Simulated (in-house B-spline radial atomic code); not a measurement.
**Cn¹⁰³⁺: excited configurations**

Wanted: excitation energies of Cn¹⁰³⁺ as differences of total energies (ΔSCF).

The numbers are computed with in-house B-spline radial atomic code version 1 (Dirac-Hartree-Fock, average of configuration, Fermi nucleus, basis-set limit), except any that are marked as measured or tabulated.

## 1. The atom as given

```
element       : copernicium (Z = 112)
charge        : +103
electrons     : 9
configuration : [He] 2s2 2p5
Hamiltonian   : Dirac-Coulomb
nucleus       : Fermi, rms radius 6.072 fm
```

Outer shells as boxes (Hund's rule):

[He] 2s2 2p5
```
[He] core
2s [↑↓]
2p [↑↓][↑↓][↑ ]
```

The boxes draw the filling by Hund's rule, which heavy ions in jj coupling don't follow; these runs average over all states of the configuration.

The configuration is taken from the isoelectronic series, and need not be the lowest at this charge.

Input settings:

```ini
Z = 112
electrons = 9.0
configuration = [He] 2s2 2p5
hamiltonian = dirac
method = hf
spin_polarised = False
nucleus = fermi
rms_radius = 6.071585889341805
mass_number = 285
atomic_mass = 285.177227
speed_of_light = 137.035999084
```

The reference is known from an earlier run: -27908.952787 hartree in all. Up to eight levels, counted from the top:

```csv
orbital,occupation,energy (eV),<r> (bohr)
1s1/2,2,-205840.8,0.009805
2s1/2,2,-51622.4,0.03967
2p1/2,1.66667,-50853.5,0.03073
2p3/2,3.33333,-39601.8,0.04351
```

## 2. [He] 2s1 2p5 5p1

Changes to the settings of step 1:

```diff
@@ -2,3 +2,3 @@
 electrons = 9.0
-configuration = [He] 2s2 2p5
+configuration = [He] 2s1 2p5 5p1
 hamiltonian = dirac
```

From the run's result record (rounded, not every field):

```text
status: converged
iterations: 7
energy [hartree]: {"total": -26248.6695229, "kinetic": 41334.3292296, "nuclear": -68447.3504308, "coulomb": 1043.92907306, "exact_exchange": -179.577394712}
breit [hartree]: {"gaunt": 50.54994, "retardation": -3.660246, "frequency_dependence": -1.720235}
qed [hartree]: {"uehling": -26.66189, "wichmann_kroll": 1.693794}
recoil [hartree]: 0.03319214
orbitals [hartree, bohr; first row names the columns]:
  - ["name", "occ", "eps", "<r>"]
  - ["1s1/2", 2.0, -7591.5617, 0.0098046]
  - ["2s1/2", 1.0, -1915.7941, 0.039535]
  - ["2p1/2", 1.6667, -1888.0255, 0.030597]
  - ["2p3/2", 3.3333, -1470.6069, 0.043328]
  - ["5p1/2", 0.33333, -252.67839, 0.29712]
  - ["5p3/2", 0.66667, -228.66297, 0.32972]
sum_r [bohr^k]: {"-1": 611.8976, "1": 0.5734204, "2": 0.1272648}
energy_minus_base [hartree]: 1660.28326
```

It took 0.26 s on 1 thread, shared host.

energy_minus_base is the energy less that of the reference run.

## 3. Configuration [He] 2s1 2p5 4d1

Changes to the settings of step 2:

```diff
@@ -2,3 +2,3 @@
 electrons = 9.0
-configuration = [He] 2s1 2p5 5p1
+configuration = [He] 2s1 2p5 4d1
 hamiltonian = dirac
```

Results of the run:

```text
status: converged
iterations: 7
energy [hartree]: {"total": -26362.9872664, "kinetic": 41423.4674262, "nuclear": -68669.4658685, "coulomb": 1062.85387775, "exact_exchange": -179.842701874}
breit [hartree]: {"gaunt": 50.49733, "retardation": -3.6652, "frequency_dependence": -1.706263}
qed [hartree]: {"uehling": -26.64658, "wichmann_kroll": 1.692592}
recoil [hartree]: 0.03335988
orbitals [hartree, bohr; first row names the columns]:
  - ["name", "occ", "eps", "<r>"]
  - ["1s1/2", 2.0, -7589.3664, 0.0098043]
  - ["2s1/2", 1.0, -1913.4131, 0.039538]
  - ["2p1/2", 1.6667, -1885.6361, 0.0306]
  - ["2p3/2", 3.3333, -1468.2351, 0.043335]
  - ["4d3/2", 0.4, -356.77691, 0.18793]
  - ["4d5/2", 0.6, -347.12578, 0.1945]
sum_r [bohr^k]: {"-1": 613.8805, "1": 0.4464678, "2": 0.05425534}
energy_minus_base [hartree]: 1545.96552
```

It took 0.34 s on 1 thread, shared host.

## 4. Run with [He] 2s2 2p4 6p1

Changes to the settings of step 3:

```diff
@@ -2,3 +2,3 @@
 electrons = 9.0
-configuration = [He] 2s1 2p5 4d1
+configuration = [He] 2s2 2p4 6p1
 hamiltonian = dirac
```

Results of the run:

```text
status: converged
iterations: 7
energy [hartree]: {"total": -26478.171041, "kinetic": 42501.0129931, "nuclear": -69827.8953086, "coulomb": 1039.36282162, "exact_exchange": -190.651547107}
breit [hartree]: {"gaunt": 49.87699, "retardation": -3.448983, "frequency_dependence": -1.30967}
qed [hartree]: {"uehling": -28.72503, "wichmann_kroll": 1.808239}
recoil [hartree]: 0.03690257
orbitals [hartree, bohr; first row names the columns]:
  - ["name", "occ", "eps", "<r>"]
  - ["1s1/2", 2.0, -7593.5946, 0.0097993]
  - ["2s1/2", 2.0, -1914.9559, 0.03955]
  - ["2p1/2", 1.3333, -1890.1766, 0.030608]
  - ["2p3/2", 2.6667, -1473.7037, 0.043299]
  - ["6p1/2", 0.33333, -171.31685, 0.44369]
  - ["6p3/2", 0.66667, -157.71176, 0.48309]
sum_r [bohr^k]: {"-1": 624.2915, "1": 0.7249324, "2": 0.2608915}
energy_minus_base [hartree]: 1430.78175
```

Run time: 0.25 s. Hardware: 1 thread, shared host.

## 5. Configuration [He] 2s1 2p5 5d1

Changes to the settings of step 4:

```diff
@@ -2,3 +2,3 @@
 electrons = 9.0
-configuration = [He] 2s2 2p4 6p1
+configuration = [He] 2s1 2p5 5d1
 hamiltonian = dirac
```

Results of the run:

```text
status: converged
iterations: 7
energy [hartree]: {"total": -26235.9627748, "kinetic": 41287.32369, "nuclear": -68386.9633676, "coulomb": 1043.19745951, "exact_exchange": -179.520556726}
breit [hartree]: {"gaunt": 50.39242, "retardation": -3.640082, "frequency_dependence": -1.704534}
qed [hartree]: {"uehling": -26.64718, "wichmann_kroll": 1.692629}
recoil [hartree]: 0.03324849
orbitals [hartree, bohr; first row names the columns]:
  - ["name", "occ", "eps", "<r>"]
  - ["1s1/2", 2.0, -7591.8925, 0.0098043]
  - ["2s1/2", 1.0, -1915.8011, 0.039534]
  - ["2p1/2", 1.6667, -1888.0721, 0.030596]
  - ["2p3/2", 3.3333, -1470.5855, 0.043328]
  - ["5d3/2", 0.4, -226.93871, 0.31292]
  - ["5d5/2", 0.6, -221.97636, 0.32093]
sum_r [bohr^k]: {"-1": 611.3582, "1": 0.5722851, "2": 0.126949}
energy_minus_base [hartree]: 1672.99001
```

Wall time 0.35 s (1 thread, shared host).

## 6. Configuration [He] 2s1 2p5 6f1

Changes to the settings of step 5:

```diff
@@ -2,3 +2,3 @@
 electrons = 9.0
-configuration = [He] 2s1 2p5 5d1
+configuration = [He] 2s1 2p5 6f1
 hamiltonian = dirac
```

Results of the run:

```text
status: converged
iterations: 7
energy [hartree]: {"total": -26164.682931, "kinetic": 41207.0712979, "nuclear": -68224.7136471, "coulomb": 1032.21436994, "exact_exchange": -179.254951659}
breit [hartree]: {"gaunt": 50.2998, "retardation": -3.617124, "frequency_dependence": -1.702857}
qed [hartree]: {"uehling": -26.64773, "wichmann_kroll": 1.69266}
recoil [hartree]: 0.03321606
orbitals [hartree, bohr; first row names the columns]:
  - ["name", "occ", "eps", "<r>"]
  - ["1s1/2", 2.0, -7593.3432, 0.0098043]
  - ["2s1/2", 1.0, -1917.1064, 0.03953]
  - ["2p1/2", 1.6667, -1889.426, 0.030593]
  - ["2p3/2", 3.3333, -1471.8618, 0.043322]
  - ["6f5/2", 0.42857, -153.41154, 0.44895]
  - ["6f7/2", 0.57143, -152.13367, 0.4535]
sum_r [bohr^k]: {"-1": 609.9095, "1": 0.7060852, "2": 0.2435299}
energy_minus_base [hartree]: 1744.26986
```

Run time: 0.4 s. Hardware: 1 thread, shared host.

## 7. Energies above the reference

| net move | configuration | energy above the reference (eV) | largest <r> (bohr) |
| --- | --- | --- | --- |
| 2p → 6p | [He] 2s2 2p4 6p1 | 38933.6 | 0.483 |
| 2s → 4d | [He] 2s1 2p5 4d1 | 42067.9 | 0.195 |
| 2s → 5p | [He] 2s1 2p5 5p1 | 45178.6 | 0.330 |
| 2s → 5d | [He] 2s1 2p5 5d1 | 45524.4 | 0.321 |
| 2s → 6f | [He] 2s1 2p5 6f1 | 47464.0 | 0.453 |

Quantum defects of the promoted electron, δ = n − ζ/√(−2ε) with ζ = 104 and ε its orbital energy in hartree:

| promotion | δ |
| --- | --- |
| 2p → 6p | 0.227 |
| 2s → 4d | 0.075 |
| 2s → 5p | 0.220 |
| 2s → 5d | 0.086 |
| 2s → 6f | 0.049 |

**Reading.** The lowest of them is 2p → 6p at 38933.6 eV and the highest 2s → 6f at 47464.0 eV. Koopmans' estimate of the ionisation threshold is 39601.8 eV; 4 configurations exceed it by over 2 % and could autoionise. Of those tabulated, the defect is largest for 6p (0.23) and least for 6f (0.05); at this charge much of the defect is relativistic. Two partly filled shells share a symmetry and can mix in the average, which may lower the energy, for: 2p → 6p; 2s → 5p. These are averages over configurations, without correlation, not spectroscopic levels.
